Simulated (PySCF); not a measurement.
# C₄H₉Ga: NMR shifts at several levels of theory, part 2 of 2

PySCF 2.14.0. Atoms count from 0. Earlier steps stand in the parts before.

### Step 9. Shielding tensors: KT2/pcSseg-1

Job settings and geometry (Å):

```
{"job": {"kind": "nmr", "xc": "KT2", "basis": "pcSseg-1", "pop": false}, "charge": 0, "multiplicity": 1}
C      1.261050    -1.134870     0.945804
C      0.618153    -0.346241     0.067276
Ga     1.606536     1.206206    -0.614540
C     -0.790470    -0.641263    -0.376362
C     -1.781642     0.437216     0.050065
H      2.280272    -0.920873     1.286114
H      0.792921    -2.037696     1.364656
H      0.997192     2.155663    -1.713506
H      3.051175     1.456700    -0.043486
H     -1.112147    -1.621193     0.019840
H     -0.815666    -0.730564    -1.477163
H     -2.802331     0.200814    -0.287367
H     -1.802275     0.542469     1.145929
H     -1.512192     1.418442    -0.374534
```

Method: GIAO KT2/pcSseg-1 NMR shielding, non-relativistic, gas phase.

Log:

```text
coarse grid: 50384 points
cycle   1  E = -2093.2605557526  dE = -3.528e-01  |g| = 8.320e-01  |ddm| = 3.344e+00
cycle   2  E = -2092.9905826289  dE =  2.700e-01  |g| = 1.355e+00  |ddm| = 1.593e+00
cycle   3  E = -2093.3566373869  dE = -3.661e-01  |g| = 1.837e-01  |ddm| = 1.278e+00
cycle   4  E = -2093.3671135261  dE = -1.048e-02  |g| = 8.334e-02  |ddm| = 3.121e-01
cycle   5  E = -2093.3687064265  dE = -1.593e-03  |g| = 2.984e-02  |ddm| = 9.614e-02
cycle   6  E = -2093.3688801056  dE = -1.737e-04  |g| = 1.664e-02  |ddm| = 3.752e-02
cycle   7  E = -2093.3689569514  dE = -7.685e-05  |g| = 1.989e-03  |ddm| = 1.702e-02
cycle   8  E = -2093.3689579824  dE = -1.031e-06  |g| = 6.344e-04  |ddm| = 2.887e-03
final grid: 106472 points
cycle   9  E = -2093.3690067973  dE =  2.950e-08  |g| = 8.935e-04  |ddm| = 2.689e-03
cycle  10  E = -2093.3690065712  dE =  2.261e-07  |g| = 1.336e-03  |ddm| = 1.798e-03
cycle  11  E = -2093.3690069755  dE = -4.043e-07  |g| = 6.537e-05  |ddm| = 1.091e-03
cycle  12  E = -2093.3690069764  dE = -9.322e-10  |g| = 3.033e-05  |ddm| = 8.844e-05
converged SCF energy = -2093.3690069764

GIAO shielding tensors (ppm)
atom      isotropic    diamagn.    paramagn.     s11        s22        s33       span
  0 C       49.699     254.701    -205.002    -45.898     62.635    132.360    178.258
  1 C       15.592     261.592    -246.000    -79.513    -31.263    157.552    237.065
  2 Ga    1141.999    2642.995   -1500.995    996.987   1037.830   1391.181    394.194
  3 C      143.567     247.386    -103.819    129.018    135.520    166.164     37.146
  4 C      163.693     248.885     -85.192    151.949    156.223    182.908     30.959
  5 H       25.326      30.569      -5.244     22.689     23.242     30.046      7.357
  6 H       24.835      31.162      -6.327     22.064     24.468     27.972      5.907
  7 H       24.659      27.937      -3.278     19.986     21.187     32.803     12.816
  8 H       25.088      28.218      -3.129     20.089     21.487     33.689     13.599
  9 H       29.080      31.494      -2.414     25.363     28.541     33.337      7.973
 10 H       28.442      30.629      -2.187     25.455     27.121     32.751      7.297
 11 H       29.817      28.462       1.356     25.905     26.866     36.680     10.775
 12 H       30.416      30.469      -0.053     27.026     28.682     35.540      8.514
 13 H       29.848      30.641      -0.793     25.851     29.389     34.305      8.454
```

Run time: 19 s. Hardware: 1 thread of Arm Neoverse V2, shared host; peak memory 0.98 GiB.

In short: δ C1 167.6, C0 133.5, C3 39.7, C4 19.5, H6 6.34, H7 6.31 ppm (means over like atoms).

### Step 10. NMR shieldings: KT3/pcSseg-1

The job, as its differences from that of step 9:

```diff
@@ -1,2 +1,2 @@
-{"job": {"kind": "nmr", "xc": "KT2", "basis": "pcSseg-1", "pop": false}, "charge": 0, "multiplicity": 1}
+{"job": {"kind": "nmr", "xc": "KT3", "basis": "pcSseg-1", "pop": false}, "charge": 0, "multiplicity": 1}
 C      1.261050    -1.134870     0.945804
```

Level: GIAO KT3/pcSseg-1 NMR shielding, non-relativistic, gas phase.

Log:

```text
coarse grid: 50384 points
cycle   1  E = -2092.5396799555  dE = -3.796e-01  |g| = 7.881e-01  |ddm| = 3.364e+00
cycle   2  E = -2092.2898473818  dE =  2.498e-01  |g| = 1.274e+00  |ddm| = 1.669e+00
cycle   3  E = -2092.6371002227  dE = -3.473e-01  |g| = 1.649e-01  |ddm| = 1.291e+00
cycle   4  E = -2092.6452724066  dE = -8.172e-03  |g| = 7.794e-02  |ddm| = 2.867e-01
cycle   5  E = -2092.6467386317  dE = -1.466e-03  |g| = 2.327e-02  |ddm| = 8.937e-02
cycle   6  E = -2092.6468317337  dE = -9.310e-05  |g| = 1.469e-02  |ddm| = 3.107e-02
cycle   7  E = -2092.6468910198  dE = -5.929e-05  |g| = 1.966e-03  |ddm| = 1.440e-02
cycle   8  E = -2092.6468920679  dE = -1.048e-06  |g| = 5.866e-04  |ddm| = 2.766e-03
final grid: 106472 points
cycle   9  E = -2092.6469494675  dE = -6.679e-09  |g| = 7.599e-04  |ddm| = 2.724e-03
cycle  10  E = -2092.6469493084  dE =  1.591e-07  |g| = 1.121e-03  |ddm| = 1.515e-03
cycle  11  E = -2092.6469495934  dE = -2.850e-07  |g| = 1.428e-04  |ddm| = 9.001e-04
cycle  12  E = -2092.6469495989  dE = -5.471e-09  |g| = 3.098e-05  |ddm| = 1.379e-04
cycle  13  E = -2092.6469495991  dE = -2.706e-10  |g| = 4.166e-06  |ddm| = 3.741e-05
converged SCF energy = -2092.6469495991

GIAO shielding tensors (ppm)
atom      isotropic    diamagn.    paramagn.     s11        s22        s33       span
  0 C       51.661     253.933    -202.272    -45.779     66.622    134.142    179.921
  1 C       19.794     261.376    -241.582    -75.769    -24.469    159.619    235.387
  2 Ga    1196.514    2642.721   -1446.207   1083.247   1116.427   1389.869    306.622
  3 C      143.174     246.358    -103.184    129.465    135.516    164.541     35.076
  4 C      162.798     247.911     -85.112    151.574    155.376    181.445     29.870
  5 H       25.480      30.762      -5.282     22.780     23.490     30.170      7.390
  6 H       25.058      31.401      -6.343     22.140     24.704     28.330      6.190
  7 H       25.264      28.357      -3.093     20.526     21.685     33.581     13.055
  8 H       25.654      28.577      -2.923     20.667     21.845     34.450     13.783
  9 H       29.213      31.558      -2.345     25.543     28.663     33.434      7.890
 10 H       28.649      30.689      -2.041     25.680     27.337     32.928      7.248
 11 H       29.989      28.535       1.454     26.174     27.116     36.678     10.504
 12 H       30.578      30.562       0.016     27.264     28.852     35.618      8.353
 13 H       30.016      30.755      -0.738     26.045     29.631     34.372      8.326
```

Run time: 20 s. Hardware: 1 thread of Arm Neoverse V2, shared host; peak memory 0.98 GiB.

This run: δ C1 162.5, C0 130.6, C3 39.1, C4 19.5, H6 6.26, H7 5.86 ppm (means over like atoms).

### Step 11. Nuclear shieldings: B97-D/pcSseg-1

The job, as its differences from that of step 10:

```diff
@@ -1,2 +1,2 @@
-{"job": {"kind": "nmr", "xc": "KT3", "basis": "pcSseg-1", "pop": false}, "charge": 0, "multiplicity": 1}
+{"job": {"kind": "nmr", "xc": "B97-D", "basis": "pcSseg-1", "pop": false}, "charge": 0, "multiplicity": 1}
 C      1.261050    -1.134870     0.945804
```

Level: GIAO B97-D/pcSseg-1 NMR shielding, non-relativistic, gas phase.

Log:

```text
coarse grid: 50384 points
cycle   1  E = -2083.1410926721  dE = -3.820e-01  |g| = 1.006e+00  |ddm| = 3.393e+00
cycle   2  E = -2082.8135927575  dE =  3.275e-01  |g| = 1.581e+00  |ddm| = 1.756e+00
cycle   3  E = -2083.2552911349  dE = -4.417e-01  |g| = 2.212e-01  |ddm| = 1.438e+00
cycle   4  E = -2083.2700296880  dE = -1.474e-02  |g| = 9.932e-02  |ddm| = 3.594e-01
cycle   5  E = -2083.2721745958  dE = -2.145e-03  |g| = 3.746e-02  |ddm| = 1.114e-01
cycle   6  E = -2083.2724444019  dE = -2.698e-04  |g| = 2.055e-02  |ddm| = 4.487e-02
cycle   7  E = -2083.2725577567  dE = -1.134e-04  |g| = 2.622e-03  |ddm| = 2.051e-02
cycle   8  E = -2083.2725594487  dE = -1.692e-06  |g| = 9.220e-04  |ddm| = 3.436e-03
final grid: 106472 points
cycle   9  E = -2083.2726386174  dE =  9.361e-08  |g| = 1.269e-03  |ddm| = 3.295e-03
cycle  10  E = -2083.2726381173  dE =  5.001e-07  |g| = 1.973e-03  |ddm| = 2.544e-03
cycle  11  E = -2083.2726389646  dE = -8.473e-07  |g| = 1.354e-04  |ddm| = 1.572e-03
cycle  12  E = -2083.2726389692  dE = -4.640e-09  |g| = 3.852e-05  |ddm| = 1.425e-04
cycle  13  E = -2083.2726389696  dE = -4.275e-10  |g| = 6.425e-06  |ddm| = 3.916e-05
converged SCF energy = -2083.2726389696

GIAO shielding tensors (ppm)
atom      isotropic    diamagn.    paramagn.     s11        s22        s33       span
  0 C       43.200     253.682    -210.482    -57.669     57.040    130.229    187.898
  1 C        7.580     260.724    -253.144    -92.832    -39.704    155.274    248.106
  2 Ga    1107.191    2640.818   -1533.627    972.894   1007.776   1340.905    368.011
  3 C      139.557     245.958    -106.401    125.428    131.859    161.382     35.954
  4 C      159.420     247.433     -88.013    148.244    151.972    178.044     29.801
  5 H       25.486      30.684      -5.199     22.771     23.636     30.051      7.279
  6 H       25.066      31.258      -6.192     22.130     24.779     28.290      6.160
  7 H       24.989      28.332      -3.343     20.272     21.454     33.240     12.968
  8 H       25.386      28.560      -3.173     20.362     21.706     34.091     13.729
  9 H       29.266      31.406      -2.140     25.657     28.754     33.387      7.730
 10 H       28.710      30.584      -1.874     25.859     27.436     32.835      6.976
 11 H       30.045      28.508       1.538     26.286     27.209     36.641     10.354
 12 H       30.609      30.493       0.116     27.327     28.927     35.574      8.246
 13 H       30.037      30.719      -0.682     26.108     29.684     34.319      8.211
```

Run time: 20 s. Hardware: 1 thread of Arm Neoverse V2, shared host; peak memory 0.98 GiB.

In short: δ C1 171.6, C0 136.0, C3 39.6, C4 19.8, H6 6.34, H7 6.22 ppm (means over like atoms).

### Step 12. NMR shieldings: B3LYP/pcSseg-1

The job, as its differences from that of step 11:

```diff
@@ -1,2 +1,2 @@
-{"job": {"kind": "nmr", "xc": "B97-D", "basis": "pcSseg-1", "pop": false}, "charge": 0, "multiplicity": 1}
+{"job": {"kind": "nmr", "xc": "B3LYP", "basis": "pcSseg-1", "pop": false}, "charge": 0, "multiplicity": 1}
 C      1.261050    -1.134870     0.945804
```

Level: GIAO B3LYP/pcSseg-1 NMR shielding, non-relativistic, gas phase.

Log:

```text
coarse grid: 50384 points
cycle   1  E = -2082.3808229188  dE = -3.161e-01  |g| = 1.089e+00  |ddm| = 3.349e+00
cycle   2  E = -2082.2678807734  dE =  1.129e-01  |g| = 1.364e+00  |ddm| = 1.336e+00
cycle   3  E = -2082.4958789997  dE = -2.280e-01  |g| = 1.082e-01  |ddm| = 9.287e-01
cycle   4  E = -2082.4980794109  dE = -2.200e-03  |g| = 5.516e-02  |ddm| = 1.517e-01
cycle   5  E = -2082.4988021818  dE = -7.228e-04  |g| = 1.252e-02  |ddm| = 5.432e-02
cycle   6  E = -2082.4988355115  dE = -3.333e-05  |g| = 6.046e-03  |ddm| = 1.548e-02
cycle   7  E = -2082.4988450080  dE = -9.496e-06  |g| = 6.364e-04  |ddm| = 5.072e-03
final grid: 106472 points
cycle   8  E = -2082.4989036960  dE = -4.145e-08  |g| = 6.813e-04  |ddm| = 2.643e-03
cycle   9  E = -2082.4989035683  dE =  1.277e-07  |g| = 9.770e-04  |ddm| = 1.502e-03
cycle  10  E = -2082.4989038079  dE = -2.395e-07  |g| = 1.823e-04  |ddm| = 8.941e-04
cycle  11  E = -2082.4989038168  dE = -8.953e-09  |g| = 3.550e-05  |ddm| = 1.920e-04
cycle  12  E = -2082.4989038171  dE = -2.801e-10  |g| = 2.427e-06  |ddm| = 2.889e-05
converged SCF energy = -2082.4989038171

GIAO shielding tensors (ppm)
atom      isotropic    diamagn.    paramagn.     s11        s22        s33       span
  0 C       36.396     253.645    -217.248    -74.944     53.980    130.152    205.096
  1 C       -0.473     260.697    -261.170   -111.250    -48.521    158.350    269.600
  2 Ga    1128.841    2638.410   -1509.569    994.238   1031.404   1360.881    366.643
  3 C      139.945     244.972    -105.027    125.420    132.004    162.411     36.991
  4 C      159.817     246.934     -87.117    148.052    152.790    178.610     30.559
  5 H       25.455      30.661      -5.206     22.592     23.567     30.207      7.614
  6 H       25.030      31.183      -6.154     21.919     24.660     28.509      6.590
  7 H       25.099      28.241      -3.142     20.344     21.499     33.455     13.111
  8 H       25.470      28.499      -3.029     20.490     21.640     34.281     13.791
  9 H       29.281      31.356      -2.076     25.557     28.737     33.547      7.990
 10 H       28.770      30.530      -1.760     25.890     27.398     33.021      7.131
 11 H       30.051      28.515       1.536     26.183     27.134     36.836     10.653
 12 H       30.601      30.353       0.248     27.208     28.887     35.708      8.500
 13 H       30.035      30.593      -0.559     25.967     29.668     34.469      8.502
```

Run time: 14 s. Hardware: 1 thread of Arm Neoverse V2, shared host; peak memory 0.88 GiB.

In short: δ C1 179.7, C0 142.8, C3 39.3, C4 19.4, H6 6.35, H7 6.10 ppm (means over like atoms).

### Step 13. Run by run: NMR shifts

Shifts (ppm) of some atoms, chosen among heavy atoms and hydrogens apart, means over like atoms, with basis size and wall time:

```tsv
run	C1	C0	C3	C4	H7	H9	Ga2	functions	time
HF/pcSseg-1	170.7	144.5	33.1	18.7	5.23	2.14	416	154	7.5 s
LDA/pcSseg-1	187.6	148.2	40.6	17.9	6.87	2.51	688	154	17 s
PBE/pcSseg-1	177.4	141.4	40.2	19.1	6.39	2.45	592	154	21 s
BLYP/pcSseg-1	180.9	140.3	41.3	19.9	6.37	2.43	598	154	21 s
BP86/pcSseg-1	177.5	141.3	40.1	19.3	6.45	2.44	600	154	20 s
OPBE/pcSseg-1	163.5	135.9	37.9	18.3	5.95	2.43	503	154	20 s
KT2/pcSseg-1	167.6	133.5	39.7	19.5	6.31	2.42	572	154	19 s
KT3/pcSseg-1	162.5	130.6	39.1	19.5	5.86	2.39	505	154	20 s
B97-D/pcSseg-1	171.6	136.0	39.6	19.8	6.22	2.42	564	154	20 s
B3LYP/pcSseg-1	179.7	142.8	39.3	19.4	6.10	2.36	562	154	14 s
```

### Step 14. Results

This closing draws on all 2 parts.

```
                                                            quantity                             value
                                                         point group                                C1
                                rotational constants (main isotopes)              4.64, 2.02, 1.51 GHz
                                13C shifts against TMS (HF/pcSseg-1)      170.7, 144.5, 33.1, 18.7 ppm
1H shifts against TMS (HF/pcSseg-1, means over atoms taken as alike)  6.38, 5.94, 5.23, 2.14, 1.15 ppm
                             71Ga shifts against GaH4- (HF/pcSseg-1)                           416 ppm
                                           range of the shift of Ga2                    416 to 688 ppm
```

**Reading.** Single values in the summary come from the first sound run of each kind (HF/pcSseg-1), which need not be the best level. The start of the PBE0/def2-SVP relaxation was shaken at random by about 0.01 Å, so part of the energy gained, and of the first lengths quoted, undoes that. Relaxing lowered the energy by 0.260 eV in 9 steps; the close pair that moved most is C1–Ga2, from 2.019 to 1.963 Å. No frequency check was run at this level, so the end point may be a saddle. At HF/pcSseg-1: Shielding is most anisotropic at C1 (span 289 ppm, paramagnetic term -243 ppm). In ppm, Ga2 moves most: its shift spreads over 272 ppm, from 416 (HF/pcSseg-1) to 688 (LDA/pcSseg-1). Spin-orbit coupling is left out, which matters for shieldings and couplings at and beside the heavy atoms.
